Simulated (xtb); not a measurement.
# A workflow on C2H7NOSi (SMILES C/N=C/O[SiH3]), part 2 of 2

xtb 6.7.1 later snapshot. Earlier steps stand in the parts before.

## (3) The harmonic vibrations at GFN2-xTB (run 2)

coord reads:

```
$coord
     -2.412329884391      1.329535712242      2.961389809901  c
     -0.856858516689      0.191637126298      1.066504732955  n
      0.369743813544      1.541109449155     -0.448110755933  c
      1.823491223958      0.573739748698     -2.219577819679  o
      2.226683189908     -2.491396025445     -2.682428439384  si
     -2.381054917028      3.403434544974      2.908307403060  h
     -1.765949063463      0.681586418630      4.807860103534  h
     -4.346048833198      0.666808760335      2.698982440236  h
      0.360748717191      3.624249042636     -0.456047605656  h
      3.966724108202     -2.311494098381     -4.810732487244  h
      3.341621603437     -3.642692769612     -0.439663680155  h
     -0.181281427135     -3.670849688869     -3.322233013398  h
$end
```

Command:

```sh
$ xtb coord -c 0 -u 0 --hess > out.txt 2> xtb.err
```

The log of the run (excerpt; [...] marks lines left out):

```text
* xtb version 6.7.1
[...]
          :  # basis functions                  33          :
[...]
          :  # electrons                        30          :
[...]
          :  Hamiltonian                  GFN2-xTB          :
[...]
          :  net charge                          0          :
          :  unpaired electrons                  0          :
[...]
   *** convergence criteria satisfied after 12 iterations ***
[...]
         ::                     SUMMARY                     ::
         :::::::::::::::::::::::::::::::::::::::::::::::::::::
         :: total energy             -16.610784395661 Eh    ::
         :: gradient norm              0.000039260793 Eh/a0 ::
         :: HOMO-LUMO gap              4.270402052362 eV    ::
         ::.................................................::
         :: SCC energy               -16.791001352747 Eh    ::
         :: -> isotropic ES            0.039185668178 Eh    ::
         :: -> anisotropic ES          0.001511180414 Eh    ::
         :: -> anisotropic XC          0.008022800356 Eh    ::
         :: -> dispersion             -0.006674179997 Eh    ::
         :: repulsion energy           0.180216957086 Eh    ::
         :: add. restraining           0.000000000000 Eh    ::
         :: total charge              -0.000000000000 e     ::
         :::::::::::::::::::::::::::::::::::::::::::::::::::::
[...]
        15        2.0000           -0.3821841             -10.3998 (HOMO)
        16                         -0.2252503              -6.1294 (LUMO)
[...]
molecular dipole:
                 x           y           z       tot (Debye)
 q only:        0.001      -0.410       0.004
   full:       -0.131       0.263       0.158       0.848
molecular quadrupole (traceless):
[...]
          | TOTAL ENERGY              -16.610784395881 Eh   |
          | TOTAL ENTHALPY            -16.516997684836 Eh   |
          | TOTAL FREE ENERGY         -16.556175360960 Eh   |
          | GRADIENT NORM               0.000039177611 Eh/α |
[...]
```

Standard error:

```text
normal termination of xtb
```

It also wrote vibspectrum:

```text
$vibrational spectrum
#  mode     symmetry     wave number   IR intensity    selection rules
#                         cm**(-1)      (km*mol⁻¹)        IR
     1                      -0.00         0.00000          -
     2                      -0.00         0.00000          -
     3                      -0.00         0.00000          -
     4                       0.00         0.00000          -
     5                       0.00         0.00000          -
     6                       0.00         0.00000          -
     7        a             91.31         3.76152         YES
     8        a            124.53         0.37280         YES
     9        a            136.86         3.88924         YES
    10        a            204.37        14.50247         YES
    11        a            324.63         2.82637         YES
    12        a            328.79         3.28342         YES
    13        a            565.46        24.97006         YES
    14        a            603.48        80.46396         YES
    15        a            697.05        74.12628         YES
    16        a            730.95       105.20679         YES
    17        a            748.78       225.67827         YES
    18        a            781.42       186.95356         YES
    19        a            804.62       311.18390         YES
    20        a            913.52         0.05135         YES
    21        a           1042.98        57.15763         YES
    22        a           1088.45         0.26755         YES
    23        a           1149.77        30.78176         YES
    24        a           1243.78       255.64739         YES
    25        a           1323.36       106.44028         YES
    26        a           1394.40         8.54362         YES
    27        a           1462.41         2.16363         YES
    28        a           1478.10         6.40928         YES
    29        a           1751.77       257.10396         YES
    30        a           2285.80       366.28178         YES
    31        a           2300.26       218.78830         YES
    32        a           2311.76       162.85589         YES
    33        a           2804.15       130.19046         YES
    34        a           2892.95        94.02527         YES
    35        a           2983.99        21.78357         YES
    36        a           3000.56        25.95720         YES
$end
```

It took 0.31 s on 1 thread of Arm Neoverse V1, shared host.

## (4) Vibrational wavenumbers at GFN2-xTB (intensities PTB) (run 3)

.CHRG reads:

```
0
```

.UHF reads:

```
0
```

coord is that of step 3.

Command:

```sh
$ xtb coord --ptb --raman --hess -P 1 | tee coord.out
```

The log of the run (excerpt; [...] marks lines left out):

```text
* xtb version 6.7.1
[...]
          :  # basis functions                  33          :
[...]
          :  # electrons                        30          :
[...]
          :  Hamiltonian                  GFN2-xTB          :
[...]
          :  net charge                          0          :
          :  unpaired electrons                  0          :
[...]
   *** convergence criteria satisfied after 12 iterations ***
[...]
         ::                     SUMMARY                     ::
         :::::::::::::::::::::::::::::::::::::::::::::::::::::
         :: total energy             -16.610784395661 Eh    ::
         :: gradient norm              0.000039260793 Eh/a0 ::
         :: HOMO-LUMO gap              4.270402052362 eV    ::
         ::.................................................::
         :: SCC energy               -16.791001352747 Eh    ::
         :: -> isotropic ES            0.039185668178 Eh    ::
         :: -> anisotropic ES          0.001511180414 Eh    ::
         :: -> anisotropic XC          0.008022800356 Eh    ::
         :: -> dispersion             -0.006674179997 Eh    ::
         :: repulsion energy           0.180216957086 Eh    ::
         :: add. restraining           0.000000000000 Eh    ::
         :: total charge              -0.000000000000 e     ::
         :::::::::::::::::::::::::::::::::::::::::::::::::::::
[...]
        15        2.0000           -0.3821841             -10.3998 (HOMO)
        16                         -0.2252503              -6.1294 (LUMO)
[...]
molecular dipole:
                 x           y           z       tot (Debye)
 q only:        0.001      -0.410       0.004
   full:       -0.131       0.263       0.158       0.848
molecular quadrupole (traceless):
[...]
          | TOTAL ENERGY              -16.610784395881 Eh   |
          | TOTAL ENTHALPY            -16.516997684836 Eh   |
          | TOTAL FREE ENERGY         -16.556175360960 Eh   |
          | GRADIENT NORM               0.000039177611 Eh/α |
[...]
```

Standard error:

```text
normal termination of xtb
```

Wall time 3.3 s (1 thread of Arm Neoverse V1, shared host).

## (5) Summary of results

What follows sums up all 2 parts.

| quantity | value |
| --- | --- |
| run 1, GFN2-xTB: total energy at the end | -16.61078 Eh |
| run 1, GFN2-xTB: dipole moment | 0.85 D |
| run 1, GFN2-xTB: HOMO energy | -10.40 eV |
| run 1, GFN2-xTB: LUMO energy | -6.13 eV |
| run 1, GFN2-xTB: HOMO–LUMO gap | 4.27 eV |
| run 1, GFN2-xTB: dispersion energy | -17.52 kJ/mol |
| run 1, GFN2-xTB: mean polarisability (D4 model) | 67.4 bohr³ |
| run 2, GFN2-xTB: lowest harmonic wavenumber | 91 cm⁻¹ |
| run 2, GFN2-xTB: highest harmonic wavenumber | 3001 cm⁻¹ |
| run 2, GFN2-xTB: zero-point energy | 224.7 kJ/mol |

The optimisation (run 1, GFN2-xTB) took 14 steps and changed the energy by -0.397 eV. All 30 modes (run 2, GFN2-xTB) are real, so the shape is a minimum at this level. Mulliken charges (run 2, GFN2-xTB) run from -0.34 on O4 to +0.52 on Si5. All 30 modes (run 3, GFN2-xTB) are real, so the shape is a minimum at this level. Mulliken charges (run 3, GFN2-xTB) run from -0.34 on O4 to +0.52 on Si5.
